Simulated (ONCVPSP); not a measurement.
# Mn, ONCV: a sweep of the scale of all radii

One potential is built and tested. Then the scale of all radii is changed, to learn what it costs or gains.

Program: ONCVPSP 4.0.1. Reference atom: LDA (Perdew-Wang 92), scalar-relativistic, spherical and spin-unpolarised. All values are calculated.

## (1) Starting point

Typed settings, in words:

```
element                 : manganese (Mn, Z = 25)
type                    : optimised norm-conserving Vanderbilt (ONCV)
frozen core             : [Ar]
valence charge          : 7
reference configuration : 3d5 4s2
partial waves           : 4s: rc 2.75 bohr, ncon 3, nbas 6, qcut 2.3 1/bohr, 1 projector; p scattering state at 0.25 Ha: rc 2.85 bohr, ncon 4, nbas 8, qcut 2.4 1/bohr, 2 projectors, debl 2.7 Ha; 3d: rc 1.60 bohr, ncon 3, nbas 8, qcut 11.8 1/bohr, 1 projector
local potential         : polynomial inside 1.40 bohr (lpopt 5, dvloc0 3 Ha)
core correction         : Teter function, fcfact 5.25, rcfact 1.1
```

The outer shells as boxes (Hund's rule for the drawing; the calculation is spin-unpolarised):

```
[Ar] core
3d [↑ ][↑ ][↑ ][↑ ][↑ ]
4s [↑↓]
```

## (2) The first potential

Mn.dat

```
# ATOM AND REFERENCE CONFIGURATION
# atsym  z   nc   nv     iexc    psfile
  Mn 25.00    5    2  -001012      upf
#
#   n    l    f
    1    0    2.00
    2    0    2.00
    2    1    6.00
    3    0    2.00
    3    1    6.00
    3    2    5.00
    4    0    2.00
#
# PSEUDOPOTENTIAL AND OPTIMIZATION
# lmax
    2
#
#   l,   rc,      ep,       ncon, nbas, qcut
    0    2.75    0.00    3    6    2.30
    1    2.85    0.25    4    8    2.40
    2    1.60    0.00    3    8   11.80
#
# LOCAL POTENTIAL
# lloc, lpopt,  rc(5),   dvloc0
    4    5    1.40    3.00
#
# VANDERBILT-KLEINMAN-BYLANDER PROJECTORs
# l, nproj, debl
    0    1    3.30
    1    2    2.70
    2    1    1.30
#
# MODEL CORE CHARGE
# icmod, fcfact, rcfact
    3    5.25    1.10
#
# LOG DERIVATIVE ANALYSIS
# epsh1, epsh2, depsh
   -2.00    5.00    0.02
#
# OUTPUT GRID
# rlmax, drl
    6.00    0.01
#
# TEST CONFIGURATIONS
# ncnf
    4
# nvcnf
#   n    l    f
    2
    3    2    5.00
    4    0    1.00
#
    2
    3    2    5.00
    4    0    0.00
#
    2
    3    2    4.00
    4    0    0.00
#
    3
    3    2    5.00
    4    0    0.00
    4    1    1.00
#
```

Started as:

```bash
$ oncvpsp.x < Mn.dat > Mn.out
```

What the program wrote to Mn.out (without the consistency checks and plot data):

```text
ONCVPSP  (Optimized Norm-Conservinng Vanderbilt PSeudopotential)
scalar-relativistic version 4.0.1

#   n    l    f        energy (Ha)
    1    0    2.00    -2.3573234E+02
    2    0    2.00    -2.7275341E+01
    2    1    6.00    -2.3143348E+01
    3    0    2.00    -3.1386605E+00
    3    1    6.00    -2.0024603E+00
    3    2    5.00    -2.5757938E-01
    4    0    2.00    -1.9413997E-01

Reference configufation results
  iterations    29
  all-electron total energy (Ha)   -1.15614163D+03

Begin loop to  construct optimized pseudo wave functions
and semi-local pseudopoentials for all angular momenta

Calculating optimized projector #   1

 for l=   0

    Fraction of norm inside rc  0.450658
    Optimizing pswf for qcut=   2.30 a_B^-1,  ecut=   2.64 Ha
    Residual kinetic energy error=  1.32D-03 Ha

    Energy error per electron        Cutoff
         Ha          eV             Ha
         0.01000     0.27211        1.30
         0.00100     0.02721        2.93
         0.00010     0.00272       11.33
         0.00001     0.00027       21.09

WARNING wellstate: moderately localized bound state found for n= 4 l=  1
WARNING scattering state with energy  0.05000000
WARNING will be used for the first projector

   Wellstate for l =  1  n =  5
     eigenvalue =   0.0500
     asymptotic potential =   0.5500
     half-point radius = 26.6213

   Wellstate for l =  1  n =  7
     eigenvalue =   2.7500
     asymptotic potential =   3.2500
     half-point radius =  5.1320

Calculating optimized projector #   1

 for l=   1

    Fraction of norm inside rc  0.058967
    Optimizing pswf for qcut=   2.41 a_B^-1,  ecut=   2.90 Ha
    Residual kinetic energy error=  1.01D-04 Ha

    Energy error per electron        Cutoff
         Ha          eV             Ha
         0.01000     0.27211        0.50
         0.00100     0.02721        0.94
         0.00010     0.00272        2.82
         0.00001     0.00027       18.65

Calculating optimized projector #   2

 for l=   1

    Fraction of norm inside rc  0.188494
    Optimizing pswf for qcut=   2.41 a_B^-1,  ecut=   2.90 Ha
    Residual kinetic energy error=  1.93D-01 Ha

    Energy error per electron        Cutoff
         Ha          eV             Ha
         0.01000     0.27211        5.80
         0.00100     0.02721       19.18
         0.00010     0.00272       31.98
         0.00001     0.00027       35.67

Calculating optimized projector #   1

 for l=   2

    Fraction of norm inside rc  0.773549
    Optimizing pswf for qcut=  11.81 a_B^-1,  ecut=  69.71 Ha
    Residual kinetic energy error=  5.51D-08 Ha

    Energy error per electron        Cutoff
         Ha          eV             Ha
         0.01000     0.27211       37.02
         0.00100     0.02721       45.35
         0.00010     0.00272       51.70
         0.00001     0.00027       57.19

Construct Vanderbilt / Kleinmman-Bylander projectors

B matrix Hermiticity error, ll=   1
   1   2   -2.2242E-05

  Orthonormal projector coefficients  2.8648E+00  5.9359E-01

Model core correction analysis
  based on d2Exc/dn_idn_j

d2excae - all-electron derivatives

   -2.429073D-02   -7.845670D-03
   -7.843929D-03   -2.813921D-02

d2excps - pseudofunction derivatives with no core correction

   -5.195444D-02   -1.052495D-02
   -1.052369D-02   -2.860350D-02

rms 2nd derivative error    1.396295E-02

rmatch, rhocmatch    1.4004    1.2800

Teter function model core charge with specified parameters

d2excps - pseudofunction derivatives with core correction

   -4.191624D-02   -9.671419D-03
   -9.669830D-03   -2.838016D-02

rms 2nd derivative error    8.907636E-03

Pseudoatom total energy  -14.683830

Diagnostic tests using Vanderbilt-Kleinman-Bylander pseudopotentials
  1 or more projectors used as specified by nproj input data

   l    rcore       rmatch      e in        delta e   norm test  slope test

   0   2.7531879   2.8367807  -0.1941400   0.0000223   1.0000091   1.0004381

   1   2.8538014   2.9404490   0.0500000   0.0000004   1.0000169   1.0000169
   1   2.8538014   2.9404490   2.7500000   0.0000297   1.0001024   1.0001024

   2   1.6070064   1.6557986  -0.2575794  -0.0000020   0.9999984   1.0000054

 Testing for bound ghosts
   n   l    E NL Schr. Eq   E Basis Diag.   E Cutoff

   1   0       -0.194118       -0.192812     10.02

   2   1       -0.054069       -0.045204     36.98

   3   2       -0.257581       -0.255270    100.01

 Testing for highly-localized positive-energy ghosts
       l    <radius>/rc     E Basis Diag.   E Cutoff

       0        0.767741        0.217197     10.02  WARNING - GHOST(+)

Test configuration 0

   n   l     f        eae           eps        diff
   1   0  2.0000 -235.73234374
   2   0  2.0000  -27.27534126
   2   1  6.0000  -23.14334828
   3   0  2.0000   -3.13866049
   3   1  6.0000   -2.00246028
   3   2  5.0000   -0.25757938   -0.25758139   -2.01D-06
   4   0  2.0000   -0.19413997   -0.19411767    2.23D-05

    Total energies and differences
      AE_ref= -1.15614163D+03  AE_tst= -1.15614163D+03  dif=  0.00D+00
      PS_ref= -1.46838302D+01  PS_tst= -1.46838302D+01  dif=  6.41D-13
      PSP excitation error= -6.41D-13

Test configuration 1

   n   l     f        eae           eps        diff
   1   0  2.0000 -236.04001575
   2   0  2.0000  -27.57635697
   2   1  6.0000  -23.44494514
   3   0  2.0000   -3.44378808
   3   1  6.0000   -2.30789128
   3   2  5.0000   -0.55913169   -0.55618572    2.95D-03
   4   0  1.0000   -0.44699942   -0.44654430    4.55D-04

    Total energies and differences
      AE_ref= -1.15614163D+03  AE_tst= -1.15582387D+03  dif=  3.18D-01
      PS_ref= -1.46838302D+01  PS_tst= -1.43663245D+01  dif=  3.18D-01
      PSP excitation error=  2.53D-04

Test configuration 2

   n   l     f        eae           eps        diff
   1   0  2.0000 -236.39862315
   2   0  2.0000  -27.92476866
   2   1  6.0000  -23.79424140
   3   0  2.0000   -3.79666700
   3   1  6.0000   -2.66079111
   3   2  5.0000   -0.90482922   -0.90566530   -8.36D-04

    Total energies and differences
      AE_ref= -1.15614163D+03  AE_tst= -1.15524066D+03  dif=  9.01D-01
      PS_ref= -1.46838302D+01  PS_tst= -1.37824835D+01  dif=  9.01D-01
      PSP excitation error= -3.79D-04

Test configuration 3

   n   l     f        eae           eps        diff
   1   0  2.0000 -237.09102144
   2   0  2.0000  -28.64141158
   2   1  6.0000  -24.50859910
   3   0  2.0000   -4.46170827
   3   1  6.0000   -3.31645016
   3   2  4.0000   -1.52483854   -1.54447526   -1.96D-02

    Total energies and differences
      AE_ref= -1.15614163D+03  AE_tst= -1.15403471D+03  dif=  2.11D+00
      PS_ref= -1.46838302D+01  PS_tst= -1.25673598D+01  dif=  2.12D+00
      PSP excitation error= -9.55D-03

Test configuration 4

   n   l     f        eae           eps        diff
   1   0  2.0000 -236.09122959
   2   0  2.0000  -27.62511447
   2   1  6.0000  -23.49373248
   3   0  2.0000   -3.49499735
   3   1  6.0000   -2.35898418
   3   2  5.0000   -0.60748930   -0.61088796   -3.40D-03
   4   1  1.0000   -0.29836597   -0.29832296    4.30D-05

    Total energies and differences
      AE_ref= -1.15614163D+03  AE_tst= -1.15564692D+03  dif=  4.95D-01
      PS_ref= -1.46838302D+01  PS_tst= -1.41886542D+01  dif=  4.95D-01
      PSP excitation error= -4.69D-04
```

It took 3.6 s on 1 thread, shared host.

The projector energies used in the p channel were 0.050, 2.750 Ha; the program set a typed value aside.

Partial waves on a coarse radial grid (AE all-electron, PS pseudo):

```
r (bohr)   3d AE   3d PS    4s AE   4s PS
   0.143  0.1284  0.0279   0.1378  0.0275
   0.285  0.4297  0.1866   0.0790  0.0562
   0.428  0.6861  0.4789  -0.1425  0.0877
   0.570  0.8315  0.7767  -0.2632  0.1220
   0.713  0.8844  0.9548  -0.2597  0.1596
   0.855  0.8767  0.9783  -0.1753  0.1994
   0.998  0.8354  0.9047  -0.0527  0.2414
   1.140  0.7784  0.8073   0.0777  0.2841
   1.283  0.7151  0.7220   0.2016  0.3278
   1.425  0.6518  0.6525   0.3096  0.3714
   1.568  0.5907  0.5907   0.4004  0.4155
   1.710  0.5340  0.5340   0.4727  0.4588
   1.853  0.4816  0.4816   0.5286  0.5011
   1.995  0.4341  0.4341   0.5693  0.5399
   2.138  0.3908  0.3908   0.5972  0.5736
   2.280  0.3520  0.3520   0.6139  0.5992
   2.423  0.3169  0.3169   0.6214  0.6150
   2.565  0.2854  0.2854   0.6212  0.6198
   2.708  0.2569  0.2569   0.6148  0.6148
   2.850  0.2314  0.2314   0.6035  0.6035
   2.992  0.2085  0.2085   0.5882  0.5882
   3.135  0.1878  0.1878   0.5698  0.5698
   3.278  0.1691  0.1691   0.5491  0.5491
   3.420  0.1524  0.1524   0.5269  0.5269
   3.563  0.1372  0.1372   0.5035  0.5035
   3.705  0.1237  0.1237   0.4795  0.4796
```

Densities times 4π (e/bohr³); a dash where the program caps the true core:

```
r (bohr)  pseudo valence  true core  model core
   0.143          0.2641          –       6.539
   0.428           6.344          –       5.256
   0.713           9.067      21.25       3.363
   0.998           4.226      7.786       1.677
   1.283           1.714      2.209       0.625
   1.568          0.8501      0.582      0.1605
   1.853          0.4839     0.1512     0.02352
   2.138          0.3111    0.03952   0.0009644
   2.423          0.2144    0.01047   7.817e-05
   2.708          0.1481   0.002812   9.746e-05
   2.992          0.1016   0.000769   3.771e-06
   3.278         0.06943  0.0002111   5.366e-06
   3.563         0.04736  5.885e-05   3.449e-06
```

## (3) Transferability, from the output's test configurations

Energies count from the reference configuration 3d5 4s2; the error is all-electron less pseudo.

| valence configuration | charge | ΔE all-electron (eV) | error AE − PS (meV) |
| --- | --- | --- | --- |
| 3d5 4s1 | +1 | 8.647 | +6.9 |
| 3d5 4s0 | +2 | 24.517 | -10 |
| 3d4 4s0 | +3 | 57.332 | -260 |
| 3d5 4s0 4p1 | +1 | 13.462 | -13 |

## (4) Scattering by logarithmic derivatives

Taken from the files of the generation run. The phase is arctan(r·R′/R) of the radial function R, unwrapped, with energies in Ha. A pole is an energy at which the radial function vanishes at the test radius. The pseudo phase is shifted by a multiple of π to meet the all-electron one at the reference energy. Levels narrower than the energy grid can be missing from the poles. The last column is the largest difference on the grid between −0.5 and +0.5 Ha.

| channel | radius (bohr) | reference (Ha) | poles AE | poles PS | window around the reference with phases within 0.05 rad (Ha) | largest difference near zero (rad) |
| --- | --- | --- | --- | --- | --- | --- |
| s | 2.79 | -0.19 | 0.57, 4.10 | 0.15, 0.74, 3.82 | below 0.1 | 3.062 |
| p | 2.89 | 0.05 | 0.88, 4.13 | 0.87, 3.82 | -2.0 to 1.9 | 0.005 |
| d | 1.63 | -0.26 | 0.28 | 0.31 | below 1.0 | 0.013 |

Phases (rad) along the scan:

```
E (Ha)    s AE    s PS    p AE    p PS
 -1.98   1.319   1.316   1.407   1.345
 -1.62   1.273   1.269   1.317   1.312
 -1.26   1.194   1.187   1.263   1.259
 -0.90   1.020   1.008   1.167   1.163
 -0.54   0.406   0.379   0.937   0.932
 -0.18  -0.975  -0.975   0.025   0.021
  0.18  -1.404  -1.906  -1.136  -1.137
  0.54  -1.562  -4.647  -1.442  -1.444
  0.90  -1.671  -4.754  -1.576  -1.580
  1.26  -1.801  -4.853  -1.682  -1.690
  1.62  -2.095  -5.016  -1.835  -1.851
  1.98  -3.390  -5.640  -2.326  -2.383
  2.34  -4.299  -7.284  -4.008  -4.027
  2.70  -4.505  -7.630  -4.446  -4.446
  3.06  -4.594  -7.742  -4.572  -4.574
  3.42  -4.646  -7.804  -4.636  -4.644
  3.78  -4.684  -7.849  -4.679  -4.705
  4.14  -4.716  -7.891  -4.713  -4.828
  4.50  -4.746  -7.939  -4.747  -7.605
  4.86  -4.781  -8.012  -4.784  -7.791
```

## (5) Convergence and ghost test

Read off the output, the cutoffs (Ha) at which the residual kinetic energy of the hardest occupied pseudo-wave falls to 1 and 0.1 mHa per electron: 45 Ha and 52 Ha.

The program's own ghost test: no bound ghost flagged; GHOST(+) flagged for s at 5.9 eV.

Cutoff (Ha) at which the first wave of each channel reaches a given error (Ha per electron):

```
  error     s     p     d
1.0e-02   1.3   0.5  37.0
3.2e-03   2.2   0.7  41.2
1.0e-03   2.9   0.9  45.3
3.2e-04   8.2   1.4  48.6
1.0e-04  11.3   2.8  51.7
3.2e-05  15.4   7.0  54.7
1.0e-05  21.1  18.7  57.2
```

## (6) Changed: scale of all radii = 0.76

Edit Mn.dat of step 2 so:

```diff
@@ -18,5 +18,5 @@
 #   l,   rc,      ep,       ncon, nbas, qcut
-    0    2.75    0.00    3    6    2.30
-    1    2.85    0.25    4    8    2.40
-    2    1.60    0.00    3    8   11.80
+    0    2.10    0.00    3    6    2.30
+    1    2.18    0.25    4    8    2.40
+    2    1.22    0.00    3    8   11.80
 #
@@ -24,3 +24,3 @@
 # lloc, lpopt,  rc(5),   dvloc0
-    4    5    1.40    3.00
+    4    5    1.08    3.00
 #
```

Started as:

```bash
$ oncvpsp.x < Mn.dat > Mn.out
```

What the program wrote to Mn.out (without the consistency checks and plot data):

```text
ONCVPSP  (Optimized Norm-Conservinng Vanderbilt PSeudopotential)
scalar-relativistic version 4.0.1

[... all-electron levels as in step 2 ...]

Begin loop to  construct optimized pseudo wave functions
and semi-local pseudopoentials for all angular momenta

Calculating optimized projector #   1

 for l=   0

    Fraction of norm inside rc  0.204926
    Optimizing pswf for qcut=   2.29 a_B^-1,  ecut=   2.62 Ha
    Residual kinetic energy error=  5.45D-03 Ha

    Energy error per electron        Cutoff
         Ha          eV             Ha
         0.01000     0.27211        2.17
         0.00100     0.02721        7.32
         0.00010     0.00272       18.41
         0.00001     0.00027       30.28

   Wellstate for l =  1  n =  5
     eigenvalue =   0.2500
     asymptotic potential =   0.7500
     half-point radius =  9.2174

   Wellstate for l =  1  n =  6
     eigenvalue =   2.9500
     asymptotic potential =   3.4500
     half-point radius =  3.7743

Calculating optimized projector #   1

 for l=   1

    Fraction of norm inside rc  0.092705
    Optimizing pswf for qcut=   2.40 a_B^-1,  ecut=   2.88 Ha
    Residual kinetic energy error=  1.25D-03 Ha

    Energy error per electron        Cutoff
         Ha          eV             Ha
         0.01000     0.27211        0.94
         0.00100     0.02721        3.14
         0.00010     0.00272        9.13
         0.00001     0.00027       25.14

Calculating optimized projector #   2

 for l=   1

    Fraction of norm inside rc  0.152747
    Optimizing pswf for qcut=   2.40 a_B^-1,  ecut=   2.88 Ha
    Residual kinetic energy error=  2.56D-01 Ha

    Energy error per electron        Cutoff
         Ha          eV             Ha
         0.01000     0.27211       12.99
         0.00100     0.02721       52.79
         0.00010     0.00272       61.45
         0.00001     0.00027       89.82

Calculating optimized projector #   1

 for l=   2

    Fraction of norm inside rc  0.605502
    Optimizing pswf for qcut=  11.81 a_B^-1,  ecut=  69.70 Ha
    Residual kinetic energy error=  6.99D-06 Ha

    Energy error per electron        Cutoff
         Ha          eV             Ha
         0.01000     0.27211       45.80
         0.00100     0.02721       54.98
         0.00010     0.00272       62.15
         0.00001     0.00027       69.55

Construct Vanderbilt / Kleinmman-Bylander projectors

B matrix Hermiticity error, ll=   1
   1   2    7.9717E-05

  Orthonormal projector coefficients  5.3834E+00  9.3053E-01

Model core correction analysis
  based on d2Exc/dn_idn_j

d2excae - all-electron derivatives

   -2.429073D-02   -7.845670D-03
   -7.843929D-03   -2.813921D-02

d2excps - pseudofunction derivatives with no core correction

   -5.285562D-02   -9.739098D-03
   -9.737594D-03   -2.931496D-02

rms 2nd derivative error    1.435711E-02

rmatch, rhocmatch    1.4088    1.2307

Teter function model core charge with specified parameters

d2excps - pseudofunction derivatives with core correction

   -4.269027D-02   -9.077070D-03
   -9.075328D-03   -2.911165D-02

rms 2nd derivative error    9.253662E-03

Pseudoatom total energy  -14.772039

Diagnostic tests using Vanderbilt-Kleinman-Bylander pseudopotentials
  1 or more projectors used as specified by nproj input data

   l    rcore       rmatch      e in        delta e   norm test  slope test

   0   2.1034235   2.1672880  -0.1941400   0.0000130   1.0000356   0.9997853

   1   2.1802918   2.2464901   0.2500000   0.0000033   1.0000548   1.0000548
   1   2.1802918   2.2464901   2.9500000   0.0000081   1.0003172   1.0003172

   2   1.2204233   1.2574780  -0.2575794  -0.0000367   0.9999912   0.9999108

 Testing for bound ghosts
   n   l    E NL Schr. Eq   E Basis Diag.   E Cutoff

       0                       -2.109330     16.90  WARNING - GHOST(-)
   1   0       -0.194127       -0.182542     16.90

   2   1       -0.054307       -0.017440     63.19

   3   2       -0.257616       -0.244269    173.07

 Testing for highly-localized positive-energy ghosts
       l    <radius>/rc     E Basis Diag.   E Cutoff

       1        0.903321        3.842275     63.19  WARNING - GHOST(+)

Test configuration 0

   n   l     f        eae           eps        diff
   1   0  2.0000 -235.73234374
   2   0  2.0000  -27.27534126
   2   1  6.0000  -23.14334828
   3   0  2.0000   -3.13866049
   3   1  6.0000   -2.00246028
   3   2  5.0000   -0.25757938   -0.25761605   -3.67D-05
   4   0  2.0000   -0.19413997   -0.19412693    1.30D-05

    Total energies and differences
      AE_ref= -1.15614163D+03  AE_tst= -1.15614163D+03  dif=  0.00D+00
      PS_ref= -1.47720388D+01  PS_tst= -1.47720388D+01  dif= -7.11D-15
      PSP excitation error=  7.11D-15

Test configuration 1

   n   l     f        eae           eps        diff
   1   0  2.0000 -236.04001575
   2   0  2.0000  -27.57635697
   2   1  6.0000  -23.44494514
   3   0  2.0000   -3.44378808
   3   1  6.0000   -2.30789128
   3   2  5.0000   -0.55913169   -0.55696228    2.17D-03
   4   0  1.0000   -0.44699942   -0.44679707    2.02D-04

    Total energies and differences
      AE_ref= -1.15614163D+03  AE_tst= -1.15582387D+03  dif=  3.18D-01
      PS_ref= -1.47720388D+01  PS_tst= -1.44543223D+01  dif=  3.18D-01
      PSP excitation error=  4.26D-05

Test configuration 2

   n   l     f        eae           eps        diff
   1   0  2.0000 -236.39862315
   2   0  2.0000  -27.92476866
   2   1  6.0000  -23.79424140
   3   0  2.0000   -3.79666700
   3   1  6.0000   -2.66079111
   3   2  5.0000   -0.90482922   -0.89862477    6.20D-03

    Total energies and differences
      AE_ref= -1.15614163D+03  AE_tst= -1.15524066D+03  dif=  9.01D-01
      PS_ref= -1.47720388D+01  PS_tst= -1.38717185D+01  dif=  9.00D-01
      PSP excitation error=  6.47D-04

Test configuration 3

psatom: WARNING lschvkbb convergence error n,l,iter=   1   0  47
ea(ii),et,emin,emax -9.672232E-01 -9.904562E-01 -9.904562E-01 -9.904562E-01
run_config: WARNING for fully non-local PS atom, stg. 1
 WARNING no output for configuration 4

Test configuration 4

   n   l     f        eae           eps        diff
   1   0  2.0000 -236.09122959
   2   0  2.0000  -27.62511447
   2   1  6.0000  -23.49373248
   3   0  2.0000   -3.49499735
   3   1  6.0000   -2.35898418
   3   2  5.0000   -0.60748930   -0.60570215    1.79D-03
   4   1  1.0000   -0.29836597   -0.29845378   -8.78D-05

    Total energies and differences
      AE_ref= -1.15614163D+03  AE_tst= -1.15564692D+03  dif=  4.95D-01
      PS_ref= -1.47720388D+01  PS_tst= -1.42777926D+01  dif=  4.94D-01
      PSP excitation error=  4.61D-04
```

It took 3.3 s on 1 thread, shared host.

1 test gave no usable energy difference (3d4 4s0).

Energies count from the reference configuration 3d5 4s2; the error is all-electron less pseudo.

| valence configuration | charge | ΔE all-electron (eV) | error AE − PS (meV) |
| --- | --- | --- | --- |
| 3d5 4s1 | +1 | 8.647 | +1.2 |
| 3d5 4s0 | +2 | 24.517 | +18 |
| 3d5 4s0 4p1 | +1 | 13.462 | +13 |

With this change the loose cutoff goes from 45 Ha to 55 Ha, the largest error in the tests that it solved is +18 meV (3d5 4s0) and a bound ghost appears (s).

(Continued in part 2 of 2.)
